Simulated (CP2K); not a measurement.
# CH7NOSi (SMILES CO[SiH2]N) at GFN1-xTB

What is the vertical singlet–triplet gap of CH7NOSi at GFN1-xTB? 

The calculation is run with CP2K 2026.2.

6 further runs of the same task are left out: 1 that didn't finish, 5 set aside as unsound or not needed.

### 1 The system as given

CH7NOSi has 11 atoms, charge 0, and is taken as a singlet. SMILES: `CO[SiH2]N`. The coordinates come from a PBE0-D4/def2-TZVP relaxation. This is one conformer, not always the lowest.

Bond lengths: C1–O2 1.407 Å, O2–Si3 1.648 Å, Si3–N4 1.701 Å, C1–H5 1.097 Å, C1–H6 1.091 Å, C1–H7 1.097 Å, Si3–H8 1.488 Å, Si3–H9 1.488 Å, N4–H10 1.007 Å, N4–H11 1.007 Å. Some angles: C1–O2–Si3 122.1°, O2–Si3–N4 112.5°, O2–C1–H5 111.7°, O2–C1–H6 108.5°, O2–C1–H7 111.7°, O2–Si3–H8 108.4°, O2–Si3–H9 108.6°, N4–Si3–H8 108.4°, N4–Si3–H9 108.2°, Si3–N4–H10 120.7°.

### 2 The energy at GFN1-xTB

File gas.inp:

```
&FORCE_EVAL
 METHOD QS
 &DFT
  &QS
   METHOD XTB
   EPS_DEFAULT 1.0E-10
   &XTB
    GFN_TYPE 1
    CHECK_ATOMIC_CHARGES F
   &END XTB
  &END QS
  &POISSON
   PERIODIC NONE
   POISSON_SOLVER ANALYTIC
  &END POISSON
  &SCF
   SCF_GUESS ATOMIC
   EPS_SCF 1.0E-06
   MAX_SCF 100
   &DIAGONALIZATION
    ALGORITHM STANDARD
   &END DIAGONALIZATION
   &MIXING
    METHOD BROYDEN_MIXING
    ALPHA 0.3
    NBUFFER 8
   &END MIXING
  &END SCF
  &PRINT
   &MOMENTS
    PERIODIC F
    REFERENCE COM
    MAX_MOMENT 1
   &END MOMENTS
   &MO ON
    ENERGIES T
    OCCUPATION_NUMBERS T
    NDIGITS 6
    &EACH
     QS_SCF 0
    &END EACH
    ADD_LAST NUMERIC
   &END MO
   &HIRSHFELD OFF
   &END HIRSHFELD
  &END PRINT
 &END DFT
 &SUBSYS
  &CELL
   ABC 15.4 17 15.5
   PERIODIC NONE
  &END CELL
  &COORD
   C      6.858150    10.391000     8.422500
   O      6.902850     9.187800     7.695200
   Si     8.047250     8.036400     7.976600
   N      7.858150     6.672200     6.978600
   H      7.771850    10.982000     8.284600
   H      6.011950    10.980300     8.064700
   H      6.722750    10.210900     9.496100
   H      7.935350     7.599200     9.394600
   H      9.388050     8.624100     7.710200
   H      7.110050     6.018000     7.139000
   H      8.107050     6.711100     6.003900
  &END COORD
 &END SUBSYS
&END FORCE_EVAL

&GLOBAL
 PROJECT gas
 RUN_TYPE ENERGY
 PRINT_LEVEL MEDIUM
&END GLOBAL
```

The run is started by

```console
$ OMP_NUM_THREADS=1 cp2k.psmp -i gas.inp > gas.out 2>&1
```

Output:

```text
CP2K| version string:                                       CP2K version 2026.2
[...]
 GLOBAL| Method name                                                        CP2K
[...]
 GLOBAL| Run type                                                         ENERGY
[...]
                             - Atoms:                                         11
[...]
                             - Spherical basis functions:                     35
[...]
 Number of electrons:                                                         26
[...]
     1 NoMix/Diag. 0.30E+00    0.0     0.72115741       -15.6121057123 -1.56E+01
[...]
    46 Broy./Diag. 0.30E+00    0.0     0.00000047       -15.7591967434  1.33E-07
  *** SCF run converged in    46 steps ***
[...]
 TB_DIPOLE| Moment [Debye]          0.00361120       0.23305762       0.17262782
 TB_DIPOLE| Derivative [a.u.]       0.00000000       0.00000000       0.00000000
[...]
 ENERGY| Total FORCE_EVAL ( QS ) energy [hartree]            -15.759196743400034
[...]
```

It took 0.4 s on 1 thread of Arm Neoverse V1, shared host.

### 3 The triplet at the same level

File gas.inp:

```
&FORCE_EVAL
  METHOD Quickstep
  &DFT
    MULTIPLICITY 3
    UKS T
    &QS
      METHOD XTB
      EPS_DEFAULT 1.0E-10
      &XTB
        GFN_TYPE 1
        CHECK_ATOMIC_CHARGES F
      &END XTB
    &END QS
    &POISSON
      PERIODIC NONE
      POISSON_SOLVER ANALYTIC
    &END POISSON
    &SCF
      SCF_GUESS ATOMIC
      EPS_SCF 1.0E-06
      MAX_SCF 40
      &OT
        MINIMIZER CG
        PRECONDITIONER FULL_SINGLE_INVERSE
      &END OT
      &OUTER_SCF
        EPS_SCF 1.0E-06
        MAX_SCF 10
      &END OUTER_SCF
    &END SCF
    &PRINT
      &MOMENTS
        PERIODIC F
        REFERENCE COM
        MAX_MOMENT 1
      &END MOMENTS
      &MO_CUBES
        NLUMO 3
        NHOMO -1
        WRITE_CUBE F
      &END MO_CUBES
      &HIRSHFELD OFF
      &END HIRSHFELD
    &END PRINT
  &END DFT
  &SUBSYS
    &CELL
      ABC 15.4 17 15.5
      PERIODIC NONE
    &END CELL
    &COORD
      C      6.858150    10.391000     8.422500
      O      6.902850     9.187800     7.695200
      Si     8.047250     8.036400     7.976600
      N      7.858150     6.672200     6.978600
      H      7.771850    10.982000     8.284600
      H      6.011950    10.980300     8.064700
      H      6.722750    10.210900     9.496100
      H      7.935350     7.599200     9.394600
      H      9.388050     8.624100     7.710200
      H      7.110050     6.018000     7.139000
      H      8.107050     6.711100     6.003900
    &END COORD
  &END SUBSYS
&END FORCE_EVAL

&GLOBAL
  PROJECT gas
  RUN_TYPE ENERGY
  PRINT_LEVEL MEDIUM
&END GLOBAL
```

The run is started by

```console
$ OMP_NUM_THREADS=1 cp2k.psmp -i gas.inp > gas.out 2>&1
```

Output:

```text
CP2K| version string:                                       CP2K version 2026.2
[...]
 GLOBAL| Method name                                                        CP2K
[...]
 GLOBAL| Run type                                                         ENERGY
[...]
                             - Atoms:                                         11
[...]
                             - Spherical basis functions:                     35
[...]
 Number of electrons:                                                         14
[...]
     1 OT CG       0.80E-01    0.0     0.04750632       -15.3077931808 -1.53E+01
[...]
     2 OT CG       0.32E+00    0.0     0.00000094       -15.4767605060 -1.67E-10
  *** SCF run converged in     2 steps ***
[...]
 TB_DIPOLE| Moment [Debye]          0.88764700      -0.73253195       0.34016744
 TB_DIPOLE| Derivative [a.u.]       0.00000000       0.00000000       0.00000000
[...]
 ENERGY| Total FORCE_EVAL ( QS ) energy [hartree]            -15.476760506015456
[...]
```

It took 1.2 s on 1 thread of Arm Neoverse V1, shared host; peak memory 0.15 GiB.

### 4 Summary of results

At GFN1-xTB:

```
                                          quantity         value
                             singlet: total energy  -15.75920 Eh
singlet: dipole moment (from atomic charges alone)        0.29 D
                              singlet: HOMO energy     -11.17 eV
                        singlet: dispersion energy  -7.78 kJ/mol
                             triplet: total energy  -15.47676 Eh
triplet: dipole moment (from atomic charges alone)        1.20 D
       triplet: HOMO energy (highest over α and β)      -4.09 eV
                        triplet: dispersion energy  -7.78 kJ/mol
  vertical energy of the triplet above the singlet      7.685 eV
```

The method runs without spin polarisation, so open shells lack the exchange term that lowers high spin: such gaps come out too high and can have the wrong sign. At this shape the triplet lies 7.69 eV (177 kcal/mol) above the singlet. The dipole (singlet) comes from point charges on the atoms alone, without atomic dipoles, so it is partial. The dipole (triplet) comes from point charges on the atoms alone, without atomic dipoles, so it is partial.
